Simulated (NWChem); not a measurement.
Ionisation of cyclopentadiene (C₅H₆)

```
C
H 1 1.1074
H 1 1.1074 2 105.55
C 1 1.5048 2 112.02 3 -122.16
C 4 1.3529 1 109.05 2 -120.80
H 4 1.0910 5 126.77 1 180.00
H 5 1.0919 4 126.18 6 0.00
C 5 1.4700 7 124.58 4 180.00
C 8 1.3529 5 109.25 7 180.00
H 9 1.0910 8 126.77 5 180.00
H 8 1.0919 9 126.18 10 0.00
```
Charge 0, spin multiplicity 1.

All runs are NWChem calculations. The geometry was optimised at B3LYP/def2-SVP, a minimum by its harmonic frequencies. It is one conformer; others weren't searched.

Basis set: def2-TZVP. −ε marks an orbital energy of the parent.

B3LYP has NWChem's definition, with VWN1-RPA local correlation.

Q: One of these methods gave a first vertical ionisation energy of 6.11 eV. Which?
A) −ε(HOMO) of PBE
B) −ε(HOMO) of HF
C) −ε(HOMO) of B3LYP
D) −ε(HOMO) of M06-2X

A: C, −ε(HOMO) of B3LYP. The others give 5.32 (−ε(HOMO) of PBE), 8.33 (−ε(HOMO) of HF), 7.47 (−ε(HOMO) of M06-2X).
